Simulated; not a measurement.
**CsZn4Mo: one candidate of a structure search**

Where does this trial cell of CsZn4Mo go when cell and atoms are let free?

Method: DFT PBE, scalar-relativistic, plane waves, PAW.

## (1) The structure to begin with

The structure is hexagonal, space group P6/mmm (No. 191). Conventional cell: a = 4.932 Å, b = 4.932 Å, c = 5.948 Å, α = 90.00°, β = 90.00°, γ = 120.00°. Cs (site symmetry 6/mmm) has 6 Zn at 2.85 Å and 2 Mo at 2.97 Å in its first shell of neighbours. Around Zn (site symmetry -6m2) lie 3 Mo at 2.85 Å and 5 Zn at 2.85 to 2.97 Å. Zn (site symmetry -6m2) is surrounded by 3 Cs at 2.85 Å and 5 Zn at 2.85 to 2.97 Å. Mo (site symmetry 6/mmm) has 6 Zn at 2.85 Å and 2 Cs at 2.97 Å in its first shell of neighbours.

Coordinates:

```cif
data_structure
_symmetry_space_group_name_H-M 'P 1'
_symmetry_Int_Tables_number 1
_cell_length_a 4.9320
_cell_length_b 4.9320
_cell_length_c 5.9481
_cell_angle_alpha 90.000
_cell_angle_beta 90.000
_cell_angle_gamma 120.000
_cell_volume 125.30
loop_
_atom_site_label
_atom_site_type_symbol
_atom_site_fract_x
_atom_site_fract_y
_atom_site_fract_z
_atom_site_occupancy
Cs1 Cs 0.00000 0.00000 0.00000 1
Zn1 Zn 0.33333 0.66667 0.50000 1
Zn2 Zn 0.66667 0.33333 0.50000 1
Zn3 Zn 0.33333 0.66667 0.00000 1
Zn4 Zn 0.66667 0.33333 0.00000 1
Mo1 Mo 0.00000 0.00000 0.50000 1
```

The cell is invented: random cell by space group and Wyckoff sites (P6/mmm, No. 191). The dimensions are guesses.

## (2) Probe: one point on a coarse mesh

input.yaml

```yaml
crystal:
  lattice:
    - [4.93198783, 0.0, 0.0]
    - [-2.46599391, 4.27122675, 0.0]
    - [0.0, 0.0, 5.94812297]
  atoms:
    - { symbol: Cs, position: [0.0, 0.0, 0.0] }
    - { symbol: Zn, position: [0.33333333, 0.66666667, 0.5] }
    - { symbol: Zn, position: [0.66666667, 0.33333333, 0.5] }
    - { symbol: Zn, position: [0.33333333, 0.66666667, 0.0] }
    - { symbol: Zn, position: [0.66666667, 0.33333333, 0.0] }
    - { symbol: Mo, position: [0.0, 0.0, 0.5] }
basis:
  ecutwfc: 420
kpoints:
  mp_grid: { grid: [6, 6, 4] }
hamiltonian:
  xc: pbe
scf:
  occupations: { method: gaussian, width: 0.1 }
  lower_state_search: "off"
output:
  forces: true
  stress: true
  eigenvalues: true
```

Launch:

```sh
$ dft run input.yaml --threads 1 --pin off --max-ram 2560MiB --backend cpu --events-out ev --progress --plain --runs-dir out
```

Log, shortened:

```text
[...]
SCF converged after 10 iterations
Free energy (F): -23896.021371 eV
[...]
E sigma→0 (E₀):  -23895.999976 eV
Entropy (-TS):   -0.042790 eV (-7.132 meV/atom)
Fermi energy:    10.046844 eV
[...]
--- Forces (eV/Å), atoms counted from 1 ---
  atom   1  Cs     0.00000000     0.00000000     0.00000000
  atom   2  Zn     0.00000000    -0.00000000     0.00000000
  atom   3  Zn    -0.00000000     0.00000000     0.00000000
  atom   4  Zn    -0.00000000     0.00000000     0.00000000
  atom   5  Zn     0.00000000    -0.00000000     0.00000000
  atom   6  Mo    -0.00000000     0.00000000     0.00000000
[...]
--- Stress (GPa, compression-positive) ---
        6.585650       0.000000       0.000000
        0.000000       6.585650       0.000000
        0.000000       0.000000      -2.547231
  P = ⅓ Tr σ = 3.5414 GPa (35.414 kbar)
--- Band table (eV; the first three rows and the last of 21) ---
[...]
```

Wall time 18 s (1 thread of Arm Neoverse N1, shared host); peak memory 0.43 GiB.

The probe gives pressure 3.5 GPa, largest force 0.00 eV/Å, gap on this mesh none (metal). A cheap, loose relaxation comes first.

## (3) Coarse relaxation

Edit input.yaml of step 2 so:

```diff
@@ -25 +25,6 @@
   eigenvalues: true
+relax:
+  adjacent_minimum: "off"
+  f_tol: 0.04
+  max_steps: 70
+  cell: { stress_tol: 0.4 }
```

Launch:

```sh
$ dft run input.yaml --threads 1 --pin off --max-ram 2560MiB --backend cpu --events-out ev --progress --plain --runs-dir out
```

Log:

```text
Warning: RAYON_NUM_THREADS=1 ignored (pool sized by the plan → 1); use --threads N
Engine: dft, aarch64-unknown-linux-gnu
Pseudopotentials: kind: paw
Pseudopotential: Cs, paw, valence charge 9, recommended cutoff 420 eV (normal), Cs.paw
Pseudopotential: Zn, paw, valence charge 12, recommended cutoff 420 eV (normal), Zn.paw
Pseudopotential: Mo, paw, valence charge 14, recommended cutoff 420 eV (normal), Mo.paw
Functional definition: PBE
  parameter kappa = 0.804
  parameter beta = 0.06672455060314922
  exchange = pbe_x(kappa = kappa, mu = beta*pi^2/3)
  correlation = pbe_c(beta = beta)
Crystal: 6 atoms, lattice volume = 125.301 Å³
Basis set: ecut = 420 eV, 2425 PW (Γ), exchange–correlation on 72×72×80 points (8 copies of the dense FFT grid, shifted against one another)
Bands: 43, of which v1, the nominal top of the filled ones, is band 36 counted from 1 (35 counted from 0)
Symmetry: 24 space group operations
Space group: P6/mmm (ITA 191), of the structure as read, at distance tolerance 5.0e-5 Å
k-points: 21 of 144
Non-local potential: Cs, projectors of the file, l = 0: 3, l = 1: 2, l = 2: 2, l = 3: 2
Non-local potential: Zn, projectors of the file, l = 0: 2, l = 1: 2, l = 2: 3, l = 3: 1
Non-local potential: Mo, projectors of the file, l = 0: 3, l = 1: 2, l = 2: 2, l = 3: 1
PAW form: soft (Blöchl's): semilocal exchange-correlation on the pseudo side does not see the compensation charge
PAW one-centre angular grid: Cs, 194 points (default); XC on 64 Gauss nodes
PAW one-centre angular grid: Zn, 590 points (default); XC on 64 Gauss nodes
PAW one-centre angular grid: Mo, 590 points (default); XC on 64 Gauss nodes
Initial density: superposition of atomic densities (neutral atoms: chi_scale 0, normalization atom), corrected by the library's trained network
Initial wavefunctions: pseudopotential atomic-orbital guess
Functional: x = pbe(κ = 0.804, μ = 0.2195149727645171), c = pbe(β = 0.06672455060314922)
SCF iter   1: F=—  HF=-23896.095942 eV  |F-HF|=—  |Δ(HF+E_count)|=         —  Δρ=1.68e-2  dr2=7.65e-1  ethr=1.77e-3  ⟨swp⟩=8.0  Hψ=3771  notcnv=0
preconditioner: auto → Kerker (q_TF=auto, 2.482 Å⁻¹)  [metal: Δε(μ)=0.010 eV  Ē_g=8.775 eV  σ=0.100 eV  W_gap=0.06  n_scr=22 (ndim 8)  ℏωp=26.3 eV  f_vac=0.000  D(μ)=11.82/eV (n_scr^D=156)]
SCF iter   2: F=—  HF=-23896.038035 eV  |F-HF|=—  |Δ(HF+E_count)|=   5.79e-2  Δρ=7.30e-3  dr2=1.55e-1  ethr=1.08e-3  ⟨swp⟩=1.3  Hψ=1077  notcnv=0
SCF iter   3: F=—  HF=-23896.026180 eV  |F-HF|=—  |Δ(HF+E_count)|=   1.19e-2  Δρ=3.27e-3  dr2=3.81e-2  ethr=2.18e-4  ⟨swp⟩=1.0  Hψ=877  notcnv=0  defer=1
SCF iter   4: F=—  HF=-23896.021854 eV  |F-HF|=—  |Δ(HF+E_count)|=   4.33e-3  Δρ=8.39e-4  dr2=2.31e-3  ethr=5.36e-5  ⟨swp⟩=1.6  Hψ=899  notcnv=0  defer=1
SCF iter   5: F=—  HF=-23896.021530 eV  |F-HF|=—  |Δ(HF+E_count)|=   3.24e-4  Δρ=5.74e-4  dr2=5.83e-4  ethr=3.26e-6  ⟨swp⟩=2.2  Hψ=1451  notcnv=0  defer=1
SCF iter   6: F=—  HF=-23896.021352 eV  |F-HF|=—  |Δ(HF+E_count)|=   1.78e-4  Δρ=2.19e-4  dr2=5.64e-5  ethr=8.21e-7  ⟨swp⟩=2.0  Hψ=1455  notcnv=0  defer=1
SCF iter   7: F=—  HF=-23896.021371 eV  |F-HF|=—  |Δ(HF+E_count)|=   1.85e-5  Δρ=5.53e-5  dr2=6.14e-6  ethr=7.94e-8  ⟨swp⟩=2.1  Hψ=1572  notcnv=0  defer=8
SCF iter   8: F=—  HF=-23896.021371 eV  |F-HF|=—  |Δ(HF+E_count)|=   4.06e-8  Δρ=1.62e-5  dr2=4.09e-7  ethr=8.65e-9  ⟨swp⟩=2.0  Hψ=1481  notcnv=0  defer=8
SCF iter   9: F=—  HF=-23896.021371 eV  |F-HF|=—  |Δ(HF+E_count)|=   5.18e-8  Δρ=2.21e-5  dr2=3.72e-7  ethr=1.41e-10  ⟨swp⟩=10.0  Hψ=4467  notcnv=0
SCF iter  10: F=-23896.021371 eV  HF=-23896.021371 eV  |F-HF|=3.78e-9  |Δ(HF+E_count)|=   2.26e-7  Δρ=3.55e-6  dr2=1.28e-8  ethr=1.41e-10  ⟨swp⟩=3.1  Hψ=3704  notcnv=0
SCF 1 converged in 10 iterations: F = -23896.021371 eV  dr2 = 1.28e-8
relax step   1: F+E_penalty+E_count = -23896.02137066 eV  Δ(F+E_penalty+E_count) = +0.000e0 eV  max|allowed force component| = 1.451e-16 eV/Å  Δτ_max = 0.0000 Å  P = +3.541 GPa  Ω = 125.301 Å³  (10 SCF iters, dr2 threshold 1.00e-7 eV, accepted)
Crystal: 6 atoms, lattice volume = 132.967 Å³
Basis set: ecut = 420 eV, 2581 PW (Γ), exchange–correlation on 72×72×80 points (8 copies of the dense FFT grid, shifted against one another)
Initial density: handed on by an earlier stage of this run
Initial wavefunctions: those handed on with the density
iter 1 solved again at ethr=1.21e-3 eV; its pass at ethr=3.10e-3 eV (dr2=8.60e-1 eV) is discarded
SCF iter   1: F=—  HF=-23896.372519 eV  |F-HF|=—  |Δ(HF+E_count)|=         —  Δρ=1.54e-2  dr2=8.62e-1  ethr=1.21e-3  ⟨swp⟩=1.0  Hψ=5723  notcnv=0
preconditioner: auto → Kerker (q_TF=auto, 2.457 Å⁻¹)  [metal: Δε(μ)=0.006 eV  Ē_g=8.481 eV  σ=0.100 eV  W_gap=0.03  n_scr=28 (ndim 8)  ℏωp=25.6 eV  f_vac=0.000  D(μ)=8.71/eV (n_scr^D=84)]
SCF iter   2: F=—  HF=-23896.303543 eV  |F-HF|=—  |Δ(HF+E_count)|=   6.90e-2  Δρ=7.39e-3  dr2=2.55e-1  ethr=1.21e-3  ⟨swp⟩=1.1  Hψ=908  notcnv=0
SCF iter   3: F=—  HF=-23896.281320 eV  |F-HF|=—  |Δ(HF+E_count)|=   2.22e-2  Δρ=3.00e-3  dr2=1.64e-2  ethr=3.60e-4  ⟨swp⟩=2.4  Hψ=1449  notcnv=0
SCF iter   4: F=—  HF=-23896.275368 eV  |F-HF|=—  |Δ(HF+E_count)|=   5.95e-3  Δρ=1.42e-3  dr2=5.04e-3  ethr=2.31e-5  ⟨swp⟩=2.3  Hψ=1722  notcnv=0
SCF iter   5: F=—  HF=-23896.274211 eV  |F-HF|=—  |Δ(HF+E_count)|=   1.16e-3  Δρ=5.50e-4  dr2=1.39e-3  ethr=7.10e-6  ⟨swp⟩=2.0  Hψ=1334  notcnv=0
SCF iter   6: F=—  HF=-23896.273943 eV  |F-HF|=—  |Δ(HF+E_count)|=   2.68e-4  Δρ=1.95e-4  dr2=9.10e-5  ethr=1.96e-6  ⟨swp⟩=2.0  Hψ=1382  notcnv=0
SCF iter   7: F=—  HF=-23896.273935 eV  |F-HF|=—  |Δ(HF+E_count)|=   8.57e-6  Δρ=9.19e-5  dr2=2.20e-5  ethr=1.28e-7  ⟨swp⟩=2.0  Hψ=1504  notcnv=0
SCF iter   8: F=—  HF=-23896.273934 eV  |F-HF|=—  |Δ(HF+E_count)|=   4.08e-7  Δρ=5.88e-5  dr2=2.80e-6  ethr=3.10e-8  ⟨swp⟩=2.0  Hψ=1480  notcnv=0
SCF iter   9: F=—  HF=-23896.273932 eV  |F-HF|=—  |Δ(HF+E_count)|=   2.15e-6  Δρ=1.64e-5  dr2=6.37e-7  ethr=8.45e-10  ⟨swp⟩=11.3  Hψ=5041  notcnv=0
SCF iter  10: F=-23896.273932 eV  HF=-23896.273932 eV  |F-HF|=7.06e-9  |Δ(HF+E_count)|=   2.72e-8  Δρ=6.01e-6  dr2=5.12e-8  ethr=8.45e-10  ⟨swp⟩=4.0  Hψ=3115  notcnv=0
SCF 2 converged in 10 iterations: F = -23896.273932 eV  dr2 = 5.12e-8
relax step   2: F+E_penalty+E_count = -23896.27393202 eV  Δ(F+E_penalty+E_count) = -2.526e-1 eV  max|allowed force component| = 1.110e-16 eV/Å  Δτ_max = 0.0000 Å  P = -0.784 GPa  Ω = 132.967 Å³  energy of the carried Pulay correction = -2.364e-3 eV  (10 SCF iters, dr2 threshold 6.00e-7 eV, accepted)
Crystal: 6 atoms, lattice volume = 130.370 Å³
Basis set: ecut = 420 eV, 2569 PW (Γ), exchange–correlation on 72×72×80 points (8 copies of the dense FFT grid, shifted against one another)
iter 1 solved again at ethr=9.06e-6 eV; its pass at ethr=3.10e-3 eV (dr2=6.43e-3 eV) is discarded
SCF iter   1: F=—  HF=-23896.285545 eV  |F-HF|=—  |Δ(HF+E_count)|=         —  Δρ=1.65e-3  dr2=7.13e-3  ethr=9.06e-6  ⟨swp⟩=2.1  Hψ=5019  notcnv=0
preconditioner: auto → Kerker (q_TF=auto, 2.466 Å⁻¹)  [metal: Δε(μ)=0.025 eV  Ē_g=8.537 eV  σ=0.100 eV  W_gap=0.14  n_scr=28 (ndim 8)  ℏωp=25.8 eV  f_vac=0.000  D(μ)=8.36/eV (n_scr^D=84)]
SCF iter   2: F=—  HF=-23896.284769 eV  |F-HF|=—  |Δ(HF+E_count)|=   7.76e-4  Δρ=7.33e-4  dr2=1.71e-3  ethr=9.06e-6  ⟨swp⟩=2.4  Hψ=1509  notcnv=0
SCF iter   3: F=—  HF=-23896.284514 eV  |F-HF|=—  |Δ(HF+E_count)|=   2.55e-4  Δρ=4.57e-4  dr2=4.83e-4  ethr=2.41e-6  ⟨swp⟩=2.0  Hψ=1325  notcnv=0
SCF iter   4: F=—  HF=-23896.284402 eV  |F-HF|=—  |Δ(HF+E_count)|=   1.12e-4  Δρ=1.59e-4  dr2=4.00e-5  ethr=6.81e-7  ⟨swp⟩=2.0  Hψ=1565  notcnv=0
SCF iter   5: F=—  HF=-23896.284400 eV  |F-HF|=—  |Δ(HF+E_count)|=   1.55e-6  Δρ=6.45e-5  dr2=9.11e-6  ethr=5.64e-8  ⟨swp⟩=2.0  Hψ=1613  notcnv=0
SCF iter   6: F=—  HF=-23896.284399 eV  |F-HF|=—  |Δ(HF+E_count)|=   1.09e-6  Δρ=3.40e-5  dr2=1.12e-6  ethr=1.28e-8  ⟨swp⟩=2.0  Hψ=1522  notcnv=0
SCF iter   7: F=-23896.284399 eV  HF=-23896.284399 eV  |F-HF|=2.66e-7  |Δ(HF+E_count)|=   4.73e-7  Δρ=1.39e-5  dr2=2.80e-7  ethr=8.45e-10  ⟨swp⟩=7.3  Hψ=4691  notcnv=0
SCF 3 converged in 7 iterations: F = -23896.284399 eV  dr2 = 2.80e-7
relax step   3: F+E_penalty+E_count = -23896.28439864 eV  Δ(F+E_penalty+E_count) = -1.047e-2 eV  max|allowed force component| = 1.480e-16 eV/Å  Δτ_max = 0.0000 Å  P = -0.111 GPa  Ω = 130.370 Å³  energy of the carried Pulay correction = -1.607e-3 eV  (7 SCF iters, dr2 threshold 6.00e-7 eV, accepted)
Initial wavefunctions: pseudopotential atomic-orbital guess (no wavefunctions were taken with the density)
iter 1 solved again at ethr=1.67e-6 eV; its pass at ethr=3.10e-3 eV (dr2=1.19e-3 eV) is discarded
SCF iter   1: F=—  HF=-23896.282758 eV  |F-HF|=—  |Δ(HF+E_count)|=         —  Δρ=6.46e-4  dr2=1.36e-5  ethr=1.67e-6  ⟨swp⟩=2.7  Hψ=5617  notcnv=0
preconditioner: auto → Kerker (q_TF=auto, 2.466 Å⁻¹)  [metal: Δε(μ)=0.025 eV  Ē_g=8.562 eV  σ=0.100 eV  W_gap=0.14  n_scr=28 (ndim 8)  ℏωp=25.8 eV  f_vac=0.000  D(μ)=8.22/eV (n_scr^D=84)]
SCF iter   2: F=—  HF=-23896.285248 eV  |F-HF|=—  |Δ(HF+E_count)|=   2.49e-3  Δρ=3.30e-4  dr2=4.84e-6  ethr=1.92e-8  ⟨swp⟩=2.0  Hψ=1577  notcnv=0
SCF iter   3: F=—  HF=-23896.286078 eV  |F-HF|=—  |Δ(HF+E_count)|=   8.31e-4  Δρ=5.86e-5  dr2=3.83e-7  ethr=6.82e-9  ⟨swp⟩=2.1  Hψ=1436  notcnv=0
SCF iter   4: F=—  HF=-23896.286102 eV  |F-HF|=—  |Δ(HF+E_count)|=   2.31e-5  Δρ=6.11e-6  dr2=4.98e-8  ethr=5.39e-10  ⟨swp⟩=2.0  Hψ=1498  notcnv=0
SCF iter   5: F=—  HF=-23896.286102 eV  |F-HF|=—  |Δ(HF+E_count)|=   1.77e-8  Δρ=2.10e-6  dr2=9.34e-9  ethr=7.02e-11  ⟨swp⟩=2.0  Hψ=1220  notcnv=0
SCF iter   6: F=-23896.286102 eV  HF=-23896.286102 eV  |F-HF|=9.50e-10  |Δ(HF+E_count)|=   1.54e-9  Δρ=1.28e-6  dr2=1.42e-9  ethr=5.41e-12  ⟨swp⟩=4.5  Hψ=3331  notcnv=0
SCF 4 converged in 6 iterations: F = -23896.286102 eV  dr2 = 1.42e-9
relax step   4: F+E_penalty+E_count = -23896.28610153 eV  Δ(F+E_penalty+E_count) = -1.703e-3 eV  max|allowed force component| = 5.204e-17 eV/Å  Δτ_max = 0.0000 Å  P = -0.111 GPa  Ω = 130.370 Å³  stress off target by 1.34e-1 GPa  SCF on the basis re-selected at this cell (its energy is not comparable with the rows above)  (6 SCF iters)
basis re-selected at this cell: Δ(F+E_penalty+E_count) = -1.703e-3 eV, ΔP = +0.001 GPa vs the last step (what re-selecting the basis moved, of the pressure what is left beyond the Pulay correction that the steps carried, after the strain that the cell walked since its last selection, with what the two solves' SCF thresholds leave and, on support functions, any second-order correction that the steps lacked; it is no measure of the basis error at this ecutwfc). This SCF's stress stands 1.34e-1 GPa from its target on what of the cell is left free (relax.cell.stress_tol is 4.00e-1 GPa) and its largest allowed force component is 5.20e-17 eV/Å (relax.f_tol is 4.00e-2 eV/Å): within both
SCF converged after 6 iterations
Free energy (F): -23896.286102 eV
Harris-Foulkes:  -23896.286102 eV  (|F-HF|=9.50e-10)
Internal energy: -23896.244961 eV  (E = F + TS)
E sigma→0 (E₀):  -23896.265531 eV
Entropy (-TS):   -0.041140 eV (-6.857 meV/atom)
Fermi energy:    9.566415 eV
--- Per-component energies (eV) ---
  E_band       = -59.668279
  E_kinetic    = 1107.532660
  E_local      = -8321.427876  (includes V_loc(G=0)·N_el)
  E_nonlocal   = 2622.666860
  E_hartree    = 3413.270400
  E_xc         = -903.934279
  E_vxc        = -559.386139  (∫ρ·V_xc dr)
  E_paw        = -15569.869834  (= ΣΔE_a)
  E_vpaw       = -1735.595813  (= ΣTr[D̂ρ^β])
  E_aug_tail   = -0.001412  (compensation charges beyond the density's cutoff)
  E_ewald      = -6244.481482
  E_smearing   = -0.041140  (= −TS)
  E_closure    = -0.000000  (closes the sum)
  Σ components = -23896.286102   (vs F -23896.286102, Δ=0.00e0)
--- Forces (eV/Å), atoms counted from 1 ---
  atom   1  Cs    -0.00000000    -0.00000000     0.00000000
  atom   2  Zn     0.00000000     0.00000000    -0.00000000
  atom   3  Zn    -0.00000000    -0.00000000     0.00000000
  atom   4  Zn     0.00000000    -0.00000000     0.00000000
  atom   5  Zn     0.00000000     0.00000000    -0.00000000
  atom   6  Mo     0.00000000    -0.00000000     0.00000000
  max |Σ_I F_I| component: 6.36e-17 eV/Å
--- Stress (GPa, compression-positive) ---
       -0.134111      -0.000000       0.000000
       -0.000000      -0.134111       0.000000
        0.000000       0.000000      -0.064469
  P = ⅓ Tr σ = -0.1109 GPa (-1.109 kbar)
--- Band table (eV; the first three rows and the last of 21) ---
  k-point 0: bands = ["-50.8604", "-25.0975", "-24.9383", "-24.9383", "-12.8121", "-0.1563", "-0.1563", "0.0279", "2.2009", "2.3590", "2.3861", "2.3861", "2.4045", "2.4045", "2.5678", "2.5678", "2.5933", "2.7453", "2.8374", "2.8374", "2.8882", "2.8882", "2.8927", "2.8927", "2.9452", "2.9452", "2.9954", "2.9954", "3.1217", "6.7752", "7.7799", "7.7799", "8.4560", "8.5977", "8.8984", "8.8984", "8.9073", "10.1573", "10.1573", "12.7802", "13.0033", "13.0033", "13.1789"]
  k-point 1: bands = ["-50.8604", "-25.0992", "-24.9383", "-24.9383", "-12.7789", "-0.3303", "-0.1732", "-0.1732", "2.3039", "2.4015", "2.4015", "2.4221", "2.4221", "2.4569", "2.5905", "2.5905", "2.6205", "2.8313", "2.8313", "2.8519", "2.8519", "2.8886", "2.8886", "2.9279", "2.9279", "2.9851", "2.9851", "2.9976", "3.0300", "5.4744", "7.9825", "7.9825", "8.6850", "9.2110", "9.2110", "9.6289", "9.8356", "9.8356", "10.5400", "10.9056", "12.3997", "12.3997", "14.4223"]
  k-point 2: bands = ["-50.8604", "-25.1008", "-24.9382", "-24.9382", "-12.7453", "-0.6410", "-0.1899", "-0.1899", "2.3823", "2.4034", "2.4034", "2.4615", "2.4615", "2.5917", "2.6111", "2.6161", "2.6161", "2.7887", "2.7887", "2.8397", "2.8397", "2.8820", "2.8949", "2.8949", "2.9010", "2.9010", "2.9756", "2.9756", "3.8214", "4.0873", "8.2745", "8.2745", "9.2200", "9.4296", "9.4296", "9.6467", "9.6467", "9.7492", "11.3677", "11.7232", "11.7232", "12.1062", "13.4731"]
  k-point 20: bands = ["-50.8604", "-25.1008", "-24.9388", "-24.9388", "-12.7185", "-0.5544", "-0.4392", "-0.4392", "2.2560", "2.3238", "2.3238", "2.4925", "2.5191", "2.5191", "2.6002", "2.6002", "2.6389", "2.6619", "2.6842", "2.6967", "2.6967", "2.7498", "2.8844", "2.8844", "2.8954", "2.8954", "2.9767", "3.1055", "5.4790", "5.4790", "6.8997", "6.8997", "7.8386", "9.5540", "9.5540", "9.7148", "9.7148", "9.7225", "11.9048", "13.5827", "13.9822", "13.9822", "13.9994"]
--- Relaxed structure (3 steps of the walk, 3 accepted, 1 SCFs on fresh bases) ---
  F+E_penalty+E_count = -23896.28610153 eV   max|allowed force component| = 5.204e-17 eV/Å   (the final SCF, on the basis selected at the relaxed cell)
  cell:  # Å, volume = 130.3696 Å³
    - [5.1626217236123555, -3.0217442078394037e-9, 0.0]
    - [-2.5813108591892706, 4.470961564288576, 0.0]
    - [0.0, 0.0, 5.648133688299974]
  atoms:
    - { symbol: Cs, position: [-7.3447928218208825e-34, 7.35073833713291e-35, 0.0] }
    - { symbol: Zn, position: [0.3333333333333333, 0.6666666666666667, 0.5] }
    - { symbol: Zn, position: [0.6666666666666665, 0.3333333333333333, 0.5] }
    - { symbol: Zn, position: [0.3333333333333333, 0.6666666666666667, 0.0] }
    - { symbol: Zn, position: [0.6666666666666665, 0.3333333333333333, 0.0] }
    - { symbol: Mo, position: [-5.458265748884098e-34, 5.549455206517241e-34, 0.5] }
```

Run time: 72 s. Hardware: 1 thread of Arm Neoverse N1, shared host; peak memory 0.45 GiB.

Step by step:

```
step  E - E(step 1) (eV/cell)  largest force component (eV/Å)  pressure (GPa)  volume (Å³)
   1                   0.0000                          0.0000            3.54       125.30
   2                  -0.2526                          0.0000           -0.78       132.97
   3                  -0.2630                          0.0000           -0.11       130.37
   4                  -0.2647                          0.0000           -0.11       130.37
```

Step 1 is the start. Step 4 repeats the geometry before it on a plane-wave basis chosen anew for that cell, so its energy need not be comparable with the rows above.

|  | before | after | change |
| --- | --- | --- | --- |
| a (Å) | 4.932 | 5.163 | +4.7 % |
| b (Å) | 4.932 | 5.163 | +4.7 % |
| c (Å) | 5.948 | 5.648 | -5.0 % |
| volume (Å³/atom) | 20.88 | 21.73 | +4.0 % |
| shortest distance (Å) | 2.847 | 2.824 | -0.8 % |
| space group (0.01 Å) | P6/mmm | P6/mmm | same |

Forces and stress were held to the start's 24 operations: a distortion of lower symmetry was not tested.

## (4) Spin check on a coarse mesh

input.yaml

```yaml
crystal:
  lattice:
    - [5.1626217236, 0.0, 0.0]
    - [-2.5813108618, 4.4709615628, 0.0]
    - [0.0, 0.0, 5.6481336883]
  atoms:
    - { symbol: Cs, position: [0.0, 0.0, 0.0] }
    - { symbol: Zn, position: [0.3333333333, 0.6666666667, 0.5] }
    - { symbol: Zn, position: [0.6666666667, 0.3333333333, 0.5] }
    - { symbol: Zn, position: [0.3333333333, 0.6666666667, 0.0] }
    - { symbol: Zn, position: [0.6666666667, 0.3333333333, 0.0] }
    - { symbol: Mo, position: [0.0, 0.0, 0.5], spin: 1.0 }
basis:
  ecutwfc: 420
kpoints:
  mp_grid: { grid: [6, 6, 4] }
hamiltonian:
  xc: pbe
scf:
  occupations: { method: gaussian, width: 0.1 }
  lower_state_search: "off"
output:
  forces: true
  stress: true
  eigenvalues: true
  populations: true
magnetization:
  spin_polarized: true
```

Launch:

```sh
$ dft run input.yaml --threads 1 --pin off --max-ram 2560MiB --backend cpu --events-out ev --progress --plain --runs-dir out
```

Log, shortened:

```text
[...]
SCF converged after 18 iterations
Magnetization: 3.0951 μB (37.0476 up, 33.9524 down)
Absolute magnetization: 3.5911 μB (∫|ρ↑−ρ↓|, with the PAW one-centre terms)
Spin contamination: 0.1912 ħ² per cell (⟨S²⟩ above its minimum at these occupations)
[...]
        0.000000       0.000000       5.130285
  P = ⅓ Tr σ = 2.6282 GPa (26.282 kbar)
--- Band table (eV; the first three rows and the last of 42) ---
[...]
--- Löwdin populations: 6 sites ---
  site symbol       q [e]    m [muB]
     0     Cs      8.3999     0.0706
     1     Zn     11.3514    -0.0189
     2     Zn     11.3514    -0.0189
     3     Zn     11.6407     0.0078
     4     Zn     11.6407     0.0078
     5     Mo     14.7635     3.1743
  spilling = 0.026089 (of n_electrons = 71.000000)
```

Run time: 59 s. Hardware: 1 thread of Arm Neoverse N1, shared host; peak memory 0.52 GiB.

By site:

```tsv
atom	moment in the atom's sphere (μB)	Löwdin electrons
Cs1	0.08	8.40
Zn2	-0.01	11.35
Zn3	-0.01	11.35
Zn4	-0.02	11.64
Zn5	-0.02	11.64
Mo6	2.41	14.76
```

The Löwdin counts miss 1.85 of the 71 electrons, which the atomic orbitals do not span, so they are no charges.

The same cell is solved with trial moments on Mo. The largest site moment that stays is 2.41 μB and the cell's total 3.10 μB. The workflow keeps spin only above 0.25 μB on a site, so spin is kept from here on.

(Part 1 of 3 ends here.)
